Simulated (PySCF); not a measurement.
# C2H9GeOP: core binding energies at several levels of theory, part 3 of 3

PySCF 2.14.0. Atoms count from 0. Earlier steps stand in the parts before.

### Step 9. X-ray photoelectron lines: SCAN, X2C

The job: settings as JSON, then the geometry in Å.

```
{"job": {"kind": "xps", "basis": "def2-TZVP"}, "charge": 0, "multiplicity": 1}
C     -2.306535     0.890520     0.065530
C     -1.266127    -0.204428     0.117155
O     -0.013696     0.341358    -0.213840
Ge     1.456078    -0.666528    -0.166592
P      3.120618     0.793966    -0.831358
H     -3.306133     0.496060     0.303531
H     -2.060811     1.685307     0.785358
H     -2.335773     1.339107    -0.938670
H     -1.540064    -1.017692    -0.586027
H     -1.247246    -0.657294     1.130000
H      1.702143    -1.144241     1.283069
H      1.244903    -1.887881    -1.092416
H      2.828148     0.628307    -2.219835
H      4.107295    -0.242674    -0.836147
```

With the program's defaults for keys left out, this is: delta-SCF UKS SCAN, def2-TZVP on the ionised atom, pcseg-1 elsewhere, spin-free X2C.

Output:

```text
ground state, core basis on atom 0 (C), 149 functions
  cycle   1  E = -2592.79074654  |g| = 7.00e-01
  cycle   2  E = -2592.31913943  |g| = 1.62e+00
  cycle   3  E = -2592.89235144  |g| = 1.79e-01
  cycle   4  E = -2592.89891699  |g| = 7.58e-02
  cycle   5  E = -2592.90027431  |g| = 1.47e-02
  cycle   6  E = -2592.90034244  |g| = 4.46e-03
  cycle   7  E = -2592.90034521  |g| = 1.14e-03
  cycle   8  E = -2592.90034841  |g| = 2.29e-04
  E(ground) = -2593.06220867 Eh
hole in C 1s of atom 0
  cycle   1  E = -2581.66917412  |g| = 1.46e+00
  cycle   2  E = -2580.42241539  |g| = 1.80e+00
  cycle   3  E = -2582.07700044  |g| = 4.78e-01
  cycle   4  E = -2582.18487550  |g| = 2.15e-01
  cycle   5  E = -2582.20460746  |g| = 1.16e-01
  cycle   6  E = -2582.20948247  |g| = 3.90e-02
  cycle   7  E = -2582.21027254  |g| = 9.14e-03
  cycle   8  E = -2582.21033178  |g| = 3.86e-03
  cycle   9  E = -2582.21034528  |g| = 1.69e-03
  cycle  10  E = -2582.21034731  |g| = 7.08e-04
  cycle  11  E = -2582.21034867  |g| = 2.71e-04
  E(ion) = -2582.37105518 Eh   <S^2> = 0.7658   hole on atom = 1.000   binding energy = 290.921 eV
ground state, core basis on atom 1 (C), 149 functions
  cycle   1  E = -2592.90277487  |g| = 2.23e-02
  cycle   2  E = -2592.90272078  |g| = 2.63e-02
  cycle   3  E = -2592.90288029  |g| = 6.79e-03
  cycle   4  E = -2592.90288771  |g| = 3.39e-03
  cycle   5  E = -2592.90289032  |g| = 4.05e-04
  E(ground) = -2593.06418999 Eh
hole in C 1s of atom 1
  cycle   1  E = -2581.61361841  |g| = 1.47e+00
  cycle   2  E = -2578.67731628  |g| = 2.38e+00
  cycle   3  E = -2581.62258039  |g| = 1.03e+00
  cycle   4  E = -2582.05739444  |g| = 5.05e-01
  cycle   5  E = -2582.14793234  |g| = 1.59e-01
  cycle   6  E = -2582.15676298  |g| = 6.03e-02
  cycle   7  E = -2582.15951565  |g| = 1.09e-02
  cycle   8  E = -2582.15960305  |g| = 4.69e-03
  cycle   9  E = -2582.15961653  |g| = 2.06e-03
  cycle  10  E = -2582.15962189  |g| = 9.47e-04
  cycle  11  E = -2582.15962216  |g| = 2.99e-04
  E(ion) = -2582.32028684 Eh   <S^2> = 0.7715   hole on atom = 1.000   binding energy = 292.356 eV
ground state, core basis on atom 2 (O), 149 functions
  cycle   1  E = -2592.92884353  |g| = 5.64e-02
  cycle   2  E = -2592.92680764  |g| = 1.17e-01
  cycle   3  E = -2592.92941399  |g| = 9.37e-03
  cycle   4  E = -2592.92942407  |g| = 2.69e-03
  cycle   5  E = -2592.92943020  |g| = 6.77e-04
  cycle   6  E = -2592.92942886  |g| = 1.30e-04
  E(ground) = -2593.08826497 Eh
hole in O 1s of atom 2
  cycle   1  E = -2572.33738346  |g| = 2.15e+00
  cycle   2  E = -2571.69010283  |g| = 2.08e+00
  cycle   3  E = -2573.03756888  |g| = 5.46e-01
  cycle   4  E = -2573.14089346  |g| = 1.58e-01
  cycle   5  E = -2573.15484564  |g| = 6.17e-02
  cycle   6  E = -2573.15720628  |g| = 8.98e-03
  cycle   7  E = -2573.15725760  |g| = 4.37e-03
  cycle   8  E = -2573.15727289  |g| = 1.19e-03
  cycle   9  E = -2573.15727383  |g| = 3.98e-04
  E(ion) = -2573.31734767 Eh   <S^2> = 0.7625   hole on atom = 1.000   binding energy = 537.994 eV
ground state, core basis on atom 4 (P), 151 functions
  cycle   1  E = -2592.91702382  |g| = 8.84e-02
  cycle   2  E = -2592.91244272  |g| = 1.73e-01
  cycle   3  E = -2592.91867116  |g| = 1.55e-02
  cycle   4  E = -2592.91873354  |g| = 6.08e-03
  cycle   5  E = -2592.91874758  |g| = 6.95e-04
  cycle   6  E = -2592.91874792  |g| = 2.19e-04
  E(ground) = -2593.05103627 Eh
hole in P 1s of atom 4
  cycle   1  E = -2512.73337797  |g| = 3.19e+00
  cycle   2  E = -2508.09088507  |g| = 2.71e+00
  cycle   3  E = -2494.46173385  |g| = 4.18e+00
  cycle   4  E = -2513.13727138  |g| = 9.98e-01
  cycle   5  E = -2513.61709078  |g| = 5.20e-01
  cycle   6  E = -2513.73442243  |g| = 2.25e-01
  cycle   7  E = -2513.75064680  |g| = 1.03e-01
  cycle   8  E = -2513.75629651  |g| = 2.14e-02
  cycle   9  E = -2513.75654996  |g| = 4.92e-03
  cycle  10  E = -2513.75656218  |g| = 1.80e-03
  cycle  11  E = -2513.75656504  |g| = 4.22e-04
  E(ion) = -2513.89031266 Eh   <S^2> = 0.7519   hole on atom = 1.000   binding energy = 2154.073 eV
hole in P 2p of atom 4
  cycle   1  E = -2587.48618957  |g| = 1.32e+00
  cycle   2  E = -2584.78358637  |g| = 2.08e+00
  cycle   3  E = -2587.42365035  |g| = 8.83e-01
  cycle   4  E = -2587.83670435  |g| = 2.57e-01
  cycle   5  E = -2587.85358084  |g| = 1.87e-01
  cycle   6  E = -2587.86990914  |g| = 4.17e-02
  cycle   7  E = -2587.87068025  |g| = 1.16e-02
  cycle   8  E = -2587.87076678  |g| = 2.60e-03
  cycle   9  E = -2587.87077065  |g| = 1.19e-03
  cycle  10  E = -2587.87077061  |g| = 4.80e-04
  E(ion) = -2588.01544578 Eh   <S^2> = 0.7534   hole on atom = 1.002   binding energy = 137.025 eV
  2p3/2 = 136.805 eV   2p1/2 = 137.679 eV
```

It took 36 s on 1 thread of Arm Neoverse V1, shared host; peak memory 0.54 GiB.

Binding energies by hole, beside the orbital energy of the ground state; the difference holds orbital relaxation and, for a density functional, its self-interaction error:

```
     hole  stands for                   environment  ΔSCF (eV; 2p as the shell's mean)  −ε (eV)   ⟨S²⟩
C1s on C0          C0                 methyl carbon                             290.92    273.2  0.766
C1s on C1          C1           sp3 CH2 bonded to O                             292.36    274.8  0.771
O1s on O2          O2        oxygen bonded to C, Ge                             537.99    516.3  0.763
P1s on P4          P4  phosphorus bonded to Ge, 2 H                            2154.07   2094.0  0.752
P2p on P4          P4  phosphorus bonded to Ge, 2 H                             137.10    126.0  0.753
```

With the spin-orbit splitting: P4 2p3/2 136.81, 2p1/2 137.68 eV. The table gives each 2p level as the mean over the whole 2p shell (two parts 2p3/2, one part 2p1/2), which differs a little from the single hole in the log.

### Step 10. Core holes by ΔSCF: SCAN, non-relativistic

The job, as its differences from that of step 9:

```diff
@@ -1,2 +1,2 @@
-{"job": {"kind": "xps", "basis": "def2-TZVP"}, "charge": 0, "multiplicity": 1}
+{"job": {"kind": "xps", "x2c": false}, "charge": 0, "multiplicity": 1}
 C     -2.306535     0.890520     0.065530
```

With the program's defaults for keys left out, this is: delta-SCF UKS SCAN, pcX-2 on the ionised atom, pcseg-1 elsewhere, non-relativistic.

Output:

```text
ground state, core basis on atom 0 (C), 163 functions
  cycle   1  E = -2574.74299647  |g| = 7.18e-01
  cycle   2  E = -2574.27177154  |g| = 1.63e+00
  cycle   3  E = -2574.84788819  |g| = 1.90e-01
  cycle   4  E = -2574.85502308  |g| = 8.04e-02
  cycle   5  E = -2574.85654128  |g| = 1.53e-02
  cycle   6  E = -2574.85662015  |g| = 4.39e-03
  cycle   7  E = -2574.85662478  |g| = 1.25e-03
  cycle   8  E = -2574.85662698  |g| = 2.36e-04
  E(ground) = -2575.01667379 Eh
hole in C 1s of atom 0
  cycle   1  E = -2563.62752570  |g| = 1.50e+00
  cycle   2  E = -2562.32932744  |g| = 1.97e+00
  cycle   3  E = -2564.07860940  |g| = 4.29e-01
  cycle   4  E = -2564.15651623  |g| = 2.26e-01
  cycle   5  E = -2564.17907324  |g| = 1.14e-01
  cycle   6  E = -2564.18365066  |g| = 3.75e-02
  cycle   7  E = -2564.18433922  |g| = 1.05e-02
  cycle   8  E = -2564.18441162  |g| = 4.01e-03
  cycle   9  E = -2564.18442520  |g| = 1.66e-03
  cycle  10  E = -2564.18442791  |g| = 7.62e-04
  cycle  11  E = -2564.18442979  |g| = 2.60e-04
  E(ion) = -2564.34362824 Eh   <S^2> = 0.7671   hole on atom = 1.000   binding energy = 290.428 eV
ground state, core basis on atom 1 (C), 163 functions
  cycle   1  E = -2574.85895861  |g| = 4.13e-02
  cycle   2  E = -2574.85893296  |g| = 2.10e-02
  cycle   3  E = -2574.85899607  |g| = 1.36e-02
  cycle   4  E = -2574.85903976  |g| = 2.25e-03
  cycle   5  E = -2574.85904549  |g| = 8.82e-04
  cycle   6  E = -2574.85904444  |g| = 5.13e-05
  E(ground) = -2575.01854881 Eh
hole in C 1s of atom 1
  cycle   1  E = -2563.57067444  |g| = 1.50e+00
  cycle   2  E = -2560.55583565  |g| = 2.56e+00
  cycle   3  E = -2563.67696975  |g| = 9.55e-01
  cycle   4  E = -2564.03695821  |g| = 5.02e-01
  cycle   5  E = -2564.12119701  |g| = 1.56e-01
  cycle   6  E = -2564.13000578  |g| = 5.48e-02
  cycle   7  E = -2564.13214651  |g| = 1.18e-02
  cycle   8  E = -2564.13224737  |g| = 5.21e-03
  cycle   9  E = -2564.13226923  |g| = 2.08e-03
  cycle  10  E = -2564.13227262  |g| = 1.03e-03
  cycle  11  E = -2564.13227365  |g| = 3.25e-04
  E(ion) = -2564.29146292 Eh   <S^2> = 0.7729   hole on atom = 1.000   binding energy = 291.899 eV
ground state, core basis on atom 2 (O), 163 functions
  cycle   1  E = -2574.88696630  |g| = 6.71e-02
  cycle   2  E = -2574.88555831  |g| = 9.91e-02
  cycle   3  E = -2574.88728379  |g| = 2.57e-02
  cycle   4  E = -2574.88738965  |g| = 5.55e-03
  cycle   5  E = -2574.88739667  |g| = 1.06e-03
  cycle   6  E = -2574.88739932  |g| = 1.50e-04
  E(ground) = -2575.04450781 Eh
hole in O 1s of atom 2
  cycle   1  E = -2554.31029424  |g| = 2.23e+00
  cycle   2  E = -2553.62380336  |g| = 2.33e+00
  cycle   3  E = -2555.07588030  |g| = 4.58e-01
  cycle   4  E = -2555.13516484  |g| = 1.72e-01
  cycle   5  E = -2555.15259581  |g| = 5.51e-02
  cycle   6  E = -2555.15443633  |g| = 1.20e-02
  cycle   7  E = -2555.15452609  |g| = 4.70e-03
  cycle   8  E = -2555.15454158  |g| = 1.37e-03
  cycle   9  E = -2555.15454275  |g| = 4.33e-04
  E(ion) = -2555.31295541 Eh   <S^2> = 0.7635   hole on atom = 1.000   binding energy = 536.923 eV
ground state, core basis on atom 4 (P), 174 functions
  cycle   1  E = -2574.88528360  |g| = 9.23e-02
  cycle   2  E = -2574.88105250  |g| = 1.70e-01
  cycle   3  E = -2574.88670883  |g| = 1.98e-02
  cycle   4  E = -2574.88678564  |g| = 5.11e-03
  cycle   5  E = -2574.88679087  |g| = 1.38e-03
  cycle   6  E = -2574.88678910  |g| = 2.23e-04
  E(ground) = -2575.01745669 Eh
hole in P 1s of atom 4
  cycle   1  E = -2494.94657711  |g| = 4.68e+00
  cycle   2  E = -2490.37260193  |g| = 3.03e+00
  cycle   3  E = -2469.33737065  |g| = 4.50e+00
  cycle   4  E = -2495.36453793  |g| = 1.08e+00
  cycle   5  E = -2495.88429081  |g| = 6.70e-01
  cycle   6  E = -2496.07449127  |g| = 1.93e-01
  cycle   7  E = -2496.08260689  |g| = 1.30e-01
  cycle   8  E = -2496.09088833  |g| = 1.55e-02
  cycle   9  E = -2496.09102320  |g| = 3.69e-03
  cycle  10  E = -2496.09102968  |g| = 1.75e-03
  cycle  11  E = -2496.09103205  |g| = 3.70e-04
  E(ion) = -2496.22181709 Eh   <S^2> = 0.7521   hole on atom = 1.000   binding energy = 2144.139 eV
hole in P 2p of atom 4
  cycle   1  E = -2569.45994297  |g| = 1.37e+00
  cycle   2  E = -2567.37037171  |g| = 1.87e+00
  cycle   3  E = -2569.37921212  |g| = 8.98e-01
  cycle   4  E = -2569.82302001  |g| = 2.05e-01
  cycle   5  E = -2569.83674223  |g| = 1.78e-01
  cycle   6  E = -2569.85033332  |g| = 4.58e-02
  cycle   7  E = -2569.85119175  |g| = 1.32e-02
  cycle   8  E = -2569.85129695  |g| = 3.10e-03
  cycle   9  E = -2569.85130590  |g| = 1.10e-03
  cycle  10  E = -2569.85130350  |g| = 4.87e-04
  E(ion) = -2569.99331372 Eh   <S^2> = 0.7536   hole on atom = 1.002   binding energy = 136.714 eV
  2p3/2 = 136.487 eV   2p1/2 = 137.367 eV
```

Wall time 37 s (1 thread of Arm Neoverse V1, shared host); peak memory 0.71 GiB.

Binding energies by hole, beside the orbital energy of the ground state; the difference holds orbital relaxation and, for a density functional, its self-interaction error:

```
     hole  stands for                   environment  ΔSCF (eV; 2p as the shell's mean)  −ε (eV)   ⟨S²⟩
C1s on C0          C0                 methyl carbon                             290.43    273.2  0.767
C1s on C1          C1           sp3 CH2 bonded to O                             291.90    274.8  0.773
O1s on O2          O2        oxygen bonded to C, Ge                             536.92    516.0  0.764
P1s on P4          P4  phosphorus bonded to Ge, 2 H                            2144.14   2087.3  0.752
P2p on P4          P4  phosphorus bonded to Ge, 2 H                             136.78    125.9  0.754
```

With the spin-orbit splitting: P4 2p3/2 136.49, 2p1/2 137.37 eV. The table gives each 2p level as the mean over the whole 2p shell (two parts 2p3/2, one part 2p1/2), which differs a little from the single hole in the log.

### Step 11. Summary of results

The summary covers parts 1 to 3.

| quantity | value |
| --- | --- |
| point group | C1 |
| rotational constants (main isotopes) | 5.71, 1.13, 0.97 GHz |
| C1s binding energies, SCAN/pcX-2 | C1 291.99, C0 290.53 eV |
| O1s binding energies, SCAN/pcX-2 | O2 537.29 eV |
| P1s binding energies, SCAN/pcX-2 | P4 2149.99 eV |
| P2p binding energies, SCAN/pcX-2 | P4 136.74 eV |
| C1s binding energies, B3LYP/pcX-2 | C1 292.03, C0 290.62 eV |
| O1s binding energies, B3LYP/pcX-2 | O2 537.03 eV |
| P1s binding energies, B3LYP/pcX-2 | P4 2148.27 eV |
| P2p binding energies, B3LYP/pcX-2 | P4 136.59 eV |
| C1s binding energies, PBE0/pcX-2 | C1 291.48, C0 290.04 eV |
| O1s binding energies, PBE0/pcX-2 | O2 536.58 eV |
| P1s binding energies, PBE0/pcX-2 | P4 2147.55 eV |
| P2p binding energies, PBE0/pcX-2 | P4 136.34 eV |
| C1s binding energies, PBE/pcX-2 | C1 291.06, C0 289.69 eV |
| O1s binding energies, PBE/pcX-2 | O2 536.34 eV |
| P1s binding energies, PBE/pcX-2 | P4 2146.28 eV |
| P2p binding energies, PBE/pcX-2 | P4 135.98 eV |
| C1s binding energies, HF/pcX-2 | C1 291.90, C0 290.35 eV |
| O1s binding energies, HF/pcX-2 | O2 536.46 eV |
| P1s binding energies, HF/pcX-2 | P4 2150.95 eV |
| P2p binding energies, HF/pcX-2 | P4 136.20 eV |
| C1s binding energies, SCAN/pcX-1 | C1 291.99, C0 290.53 eV |
| O1s binding energies, SCAN/pcX-1 | O2 537.39 eV |
| P1s binding energies, SCAN/pcX-1 | P4 2150.02 eV |
| P2p binding energies, SCAN/pcX-1 | P4 136.87 eV |
| C1s binding energies, SCAN/def2-TZVP | C1 292.36, C0 290.92 eV |
| O1s binding energies, SCAN/def2-TZVP | O2 537.99 eV |
| P1s binding energies, SCAN/def2-TZVP | P4 2154.07 eV |
| P2p binding energies, SCAN/def2-TZVP | P4 137.10 eV |
| C1s binding energies, SCAN/pcX-2, non-relativistic | C1 291.90, C0 290.43 eV |
| O1s binding energies, SCAN/pcX-2, non-relativistic | O2 536.92 eV |
| P1s binding energies, SCAN/pcX-2, non-relativistic | P4 2144.14 eV |
| P2p binding energies, SCAN/pcX-2, non-relativistic | P4 136.78 eV |

Single values in the summary come from the first sound run of each kind (SCAN/pcX-2), which need not be the best level. The start of the PBE0/def2-SVP relaxation was shaken at random by about 0.01 Å, so part of the energy gained, and of the first lengths quoted, undoes that. Relaxing lowered the energy by 0.194 eV in 10 steps; the close pair that moved most is P4–H13, from 1.372 to 1.431 Å. No frequency check was run at this level, so the end point may be a saddle. At SCAN/pcX-2: C1 (sp3 CH2 bonded to O) binds its C1s electron 1.46 eV more tightly than C0 (methyl carbon). At B3LYP/pcX-2: The C1s levels kept as sound span 1.41 eV, from C0 (methyl carbon) up to C1 (sp3 CH2 bonded to O). At PBE/pcX-2: The C1s levels kept as sound span 1.37 eV, from C0 (methyl carbon) up to C1 (sp3 CH2 bonded to O). At HF/pcX-2: C1 (sp3 CH2 bonded to O) binds its C1s electron 1.55 eV more tightly than C0 (methyl carbon). At SCAN/pcX-1: The C1s levels kept as sound span 1.46 eV, from C0 (methyl carbon) up to C1 (sp3 CH2 bonded to O). At SCAN/def2-TZVP: The C1s levels kept as sound span 1.44 eV, from C0 (methyl carbon) up to C1 (sp3 CH2 bonded to O). At SCAN/pcX-2, non-relativistic: The C1s levels kept as sound span 1.47 eV, from C0 (methyl carbon) up to C1 (sp3 CH2 bonded to O).
